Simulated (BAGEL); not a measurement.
# doublet [GaCl3]+: levels of theory compared

Wanted: a comparison of 4 runs (ROHF/6-31G*, UHF/6-31G*, ROHF/aug-cc-pVDZ, UHF/aug-cc-pVDZ) of doublet [GaCl3]+. 

Program for the calculation: BAGEL 1.2.2.

1 further run of the same task is left out (it didn't finish).

## (1) Starting point

[GaCl3]+ has 4 atoms, charge +1, and is taken as a doublet. As SMILES of the parent species, `[Cl][Ga]([Cl])[Cl]`. The shape is that of a PBE0-D4/def2-TZVP optimisation. That shape belongs to the parent species and isn't relaxed for this state.

Bond lengths: Cl1–Ga2 2.112 Å, Ga2–Cl3 2.112 Å, Ga2–Cl4 2.112 Å. Angles: Cl1–Ga2–Cl3 120.0°, Cl1–Ga2–Cl4 120.0°, Cl3–Ga2–Cl4 120.0°.

## (2) The energy at ROHF/6-31G(d) (density fitting with qzvpp-jkfit, spherical functions) (run 1)

Contents of job.json:

```json
{ "bagel" : [

{
  "title" : "molecule",
  "basis" : "6-31gs.json",
  "df_basis" : "qzvpp-jkfit",
  "angstrom" : "true",
  "geometry" : [
    { "atom" : "Cl", "xyz" : [    0.866700,    0.371400,    1.887500 ] },
    { "atom" : "Ga", "xyz" : [    0.013800,   -0.015100,   -0.005100 ] },
    { "atom" : "Cl", "xyz" : [   -0.090300,   -1.995000,   -0.731600 ] },
    { "atom" : "Cl", "xyz" : [   -0.734700,    1.578300,   -1.171100 ] }
  ]
},
{ "title" : "rohf", "charge" : 1, "nopen" : 1 },
{ "title" : "print", "file" : "orbitals.molden", "orbitals" : "true" }

]}
```

The basis set 6-31G* is read from a file made from the Basis Set Exchange's data (not shown).

The run is started by

```bash
$ BAGEL_NUM_THREADS=1 BAGEL job.json > job.out
```

Log:

```text
* using 1 threads per process

  ===============================================================
  ===============================================================

  *** Geometry ***

  { "atom" : "Cl", "xyz" : [      1.637826,      0.701844,      3.566858 ] },
  { "atom" : "Ga", "xyz" : [      0.026078,     -0.028535,     -0.009638 ] },
  { "atom" : "Cl", "xyz" : [     -0.170642,     -3.770004,     -1.382524 ] },
  { "atom" : "Cl", "xyz" : [     -1.388382,      2.982555,     -2.213058 ] },

  Number of auxiliary basis functions:      650

  Since a DF basis is specified, we compute 2- and 3-index integrals:
    o Being stored without compression. Storage requirement is 0.038 GB

  Number of basis functions:       86
  Number of electrons      :       82

    * METHOD: MOLECULE                             0.70

  *** Open-shell HF ***

  === Nuclear Repulsion ===
   521.6581641124

      * DIIS with orbital gradients will be used.

  === ROHF iteration (6-31gs.json) ===
      0      -3301.02667109          0.02171909           0.50
      1      -3301.10552166          0.01357914           0.36
      2      -3301.11992552          0.00971046           0.33
[... 17 lines of this table left out ...]
     20      -3301.12989807          0.00000001           0.47
    * SCF iteration converged.

    * S^2 (ROHF) is 0.7500

    * Permanent dipole moment:
           (    0.000281,     0.000011,     0.000341) a.u.

    * METHOD: ROHF                                 8.39

    * METHOD: PRINT                                0.01

  ===============================================================
```

Wall time 9.6 s (1 thread of Intel Xeon 6975P-C (Granite Rapids), shared host); peak memory 0.19 GiB.

## (3) A single-point energy at UHF/6-31G(d) (density fitting with qzvpp-jkfit, spherical functions) (run 2)

Contents of calc.json:

```json
{ "bagel": [

{
  "title": "molecule",
  "basis": "6-31gs.json",
  "df_basis": "qzvpp-jkfit",
  "angstrom": true,
  "geometry": [
    { "atom": "Cl", "xyz": [    0.866700,    0.371400,    1.887500 ] },
    { "atom": "Ga", "xyz": [    0.013800,   -0.015100,   -0.005100 ] },
    { "atom": "Cl", "xyz": [   -0.090300,   -1.995000,   -0.731600 ] },
    { "atom": "Cl", "xyz": [   -0.734700,    1.578300,   -1.171100 ] }
  ]
},
{
  "title": "uhf",
  "charge": 1,
  "nopen": 1
},
{
  "title": "print",
  "file": "orbitals.molden",
  "orbitals": true
}

]}
```

The basis set 6-31G* is read from a file made from the Basis Set Exchange's data (not shown).

The run is started by

```bash
$ BAGEL_NUM_THREADS=1 BAGEL calc.json > calc.out
```

Log:

```text
* using 1 threads per process

  ===============================================================
  ===============================================================

  *** Geometry ***

  { "atom" : "Cl", "xyz" : [      1.637826,      0.701844,      3.566858 ] },
  { "atom" : "Ga", "xyz" : [      0.026078,     -0.028535,     -0.009638 ] },
  { "atom" : "Cl", "xyz" : [     -0.170642,     -3.770004,     -1.382524 ] },
  { "atom" : "Cl", "xyz" : [     -1.388382,      2.982555,     -2.213058 ] },

  Number of auxiliary basis functions:      650

  Since a DF basis is specified, we compute 2- and 3-index integrals:
    o Being stored without compression. Storage requirement is 0.038 GB

  Number of basis functions:       86
  Number of electrons      :       82

    * METHOD: MOLECULE                             0.53

  *** Open-shell HF ***

  === Nuclear Repulsion ===
   521.6581641124

      * DIIS with orbital gradients will be used.

  === UHF iteration (6-31gs.json) ===
      0      -3301.02667109          0.02171909           0.50
      1      -3301.11042486          0.01360696           0.46
      2      -3301.12725757          0.00970996           0.50
[... 24 lines of this table left out ...]
     27      -3301.13742140          0.00000001           0.45
    * SCF iteration converged.

    * S^2 (UHF) is 0.7819

    * Permanent dipole moment:
           (    0.000262,     0.000008,     0.000306) a.u.

    * METHOD: UHF                                 12.98

    * METHOD: PRINT                                0.01

  ===============================================================
```

Run time: 14 s. Hardware: 1 thread of Intel Xeon 6975P-C (Granite Rapids), shared host; peak memory 0.19 GiB.

## (4) The energy at ROHF/aug-cc-pVDZ (density fitting with qzvpp-jkfit) (run 3)

Contents of job.json:

```json
{ "bagel" : [

{
  "title" : "molecule",
  "basis" : "aug-cc-pvdz.json",
  "df_basis" : "qzvpp-jkfit",
  "angstrom" : "true",
  "geometry" : [
    { "atom" : "Cl", "xyz" : [       0.866700,       0.371400,       1.887500 ] },
    { "atom" : "Ga", "xyz" : [       0.013800,      -0.015100,      -0.005100 ] },
    { "atom" : "Cl", "xyz" : [      -0.090300,      -1.995000,      -0.731600 ] },
    { "atom" : "Cl", "xyz" : [      -0.734700,       1.578300,      -1.171100 ] }
  ]
},

{ "title" : "rohf", "charge" : 1, "nopen" : 1 },

{ "title" : "print", "file" : "orbitals.molden", "orbitals" : "true" }

]}
```

The basis set aug-cc-pVDZ is read from a file made from the Basis Set Exchange's data (not shown).

The run is started by

```bash
$ BAGEL_NUM_THREADS=1 BAGEL job.json > job.out
```

Log:

```text
* using 1 threads per process

  ===============================================================
  ===============================================================

  *** Geometry ***

  { "atom" : "Cl", "xyz" : [      1.637826,      0.701844,      3.566858 ] },
  { "atom" : "Ga", "xyz" : [      0.026078,     -0.028535,     -0.009638 ] },
  { "atom" : "Cl", "xyz" : [     -0.170642,     -3.770004,     -1.382524 ] },
  { "atom" : "Cl", "xyz" : [     -1.388382,      2.982555,     -2.213058 ] },

  Number of auxiliary basis functions:      650

  Since a DF basis is specified, we compute 2- and 3-index integrals:
    o Being stored without compression. Storage requirement is 0.071 GB

  Number of basis functions:      117
  Number of electrons      :       82

    * METHOD: MOLECULE                             0.49

  *** Open-shell HF ***

  === Nuclear Repulsion ===
   521.6581641124

      * DIIS with orbital gradients will be used.

  === ROHF iteration (aug-cc-pvdz.json) ===
      0      -3301.37506972          0.01104197           0.71
      1      -3301.45394471          0.00565314           0.68
      2      -3301.46165657          0.00259244           0.68
[... 15 lines of this table left out ...]
     18      -3301.46377141          0.00000001           0.67
    * SCF iteration converged.

    * S^2 (ROHF) is 0.7500

    * Permanent dipole moment:
           (    0.000267,    -0.000001,     0.000329) a.u.

    * METHOD: ROHF                                12.96

    * METHOD: PRINT                                0.03

  ===============================================================
```

Wall time 14 s (1 thread of Intel Xeon 6975P-C (Granite Rapids), shared host); peak memory 0.26 GiB.

## (5) A single-point energy at UHF/aug-cc-pVDZ (density fitting with qzvpp-jkfit) (run 4)

Contents of hf.json:

```json
{ "bagel": [

{
  "title": "molecule",
  "basis": "aug-cc-pvdz.json",
  "df_basis": "qzvpp-jkfit",
  "angstrom": true,
  "geometry": [
    { "atom": "Cl", "xyz": [    0.866700,    0.371400,    1.887500 ] },
    { "atom": "Ga", "xyz": [    0.013800,   -0.015100,   -0.005100 ] },
    { "atom": "Cl", "xyz": [   -0.090300,   -1.995000,   -0.731600 ] },
    { "atom": "Cl", "xyz": [   -0.734700,    1.578300,   -1.171100 ] }
  ]
},
{
  "title": "uhf",
  "charge": 1,
  "nopen": 1
},
{
  "title": "print",
  "file": "orbitals.molden",
  "orbitals": true
}

]}
```

The basis set aug-cc-pVDZ is read from a file made from the Basis Set Exchange's data (not shown).

The run is started by

```bash
$ BAGEL_NUM_THREADS=1 BAGEL hf.json > hf.out
```

Log:

```text
* using 1 threads per process

  ===============================================================
  ===============================================================

  *** Geometry ***

  { "atom" : "Cl", "xyz" : [      1.637826,      0.701844,      3.566858 ] },
  { "atom" : "Ga", "xyz" : [      0.026078,     -0.028535,     -0.009638 ] },
  { "atom" : "Cl", "xyz" : [     -0.170642,     -3.770004,     -1.382524 ] },
  { "atom" : "Cl", "xyz" : [     -1.388382,      2.982555,     -2.213058 ] },

  Number of auxiliary basis functions:      650

  Since a DF basis is specified, we compute 2- and 3-index integrals:
    o Being stored without compression. Storage requirement is 0.071 GB

  Number of basis functions:      117
  Number of electrons      :       82

    * METHOD: MOLECULE                             0.78

  *** Open-shell HF ***

  === Nuclear Repulsion ===
   521.6581641124

      * DIIS with orbital gradients will be used.

  === UHF iteration (aug-cc-pvdz.json) ===
      0      -3301.37506972          0.01104197           0.69
      1      -3301.45926442          0.00568037           0.68
      2      -3301.46912694          0.00260208           0.68
[... 20 lines of this table left out ...]
     23      -3301.47145219          0.00000001           0.70
    * SCF iteration converged.

    * S^2 (UHF) is 0.7841

    * Permanent dipole moment:
           (    0.000247,     0.000002,     0.000291) a.u.

    * METHOD: UHF                                 15.84

    * METHOD: PRINT                                0.03

  ===============================================================
```

Run time: 17 s. Hardware: 1 thread of Intel Xeon 6975P-C (Granite Rapids), shared host; peak memory 0.26 GiB.

## (6) All runs side by side

```tsv
run	level	energy (Eh)	⟨S²⟩	wall time
1	ROHF/6-31G* (density fitting with qzvpp-jkfit, spherical functions)	-3301.129898	0.750	9.6 s
2	UHF/6-31G* (density fitting with qzvpp-jkfit, spherical functions)	-3301.137421	0.782	14 s
3	ROHF/aug-cc-pVDZ (density fitting with qzvpp-jkfit)	-3301.463771	0.750	14 s
4	UHF/aug-cc-pVDZ (density fitting with qzvpp-jkfit)	-3301.471452	0.784	17 s
```

## (7) Summary of results

| quantity | value |
| --- | --- |
| run 4: total energy | -3301.47145 Eh |
| run 4: ⟨S²⟩ | 0.784 |

In words: Over the runs the total energy spans 9.294 eV. All runs together took 54 s, the longest 17 s.
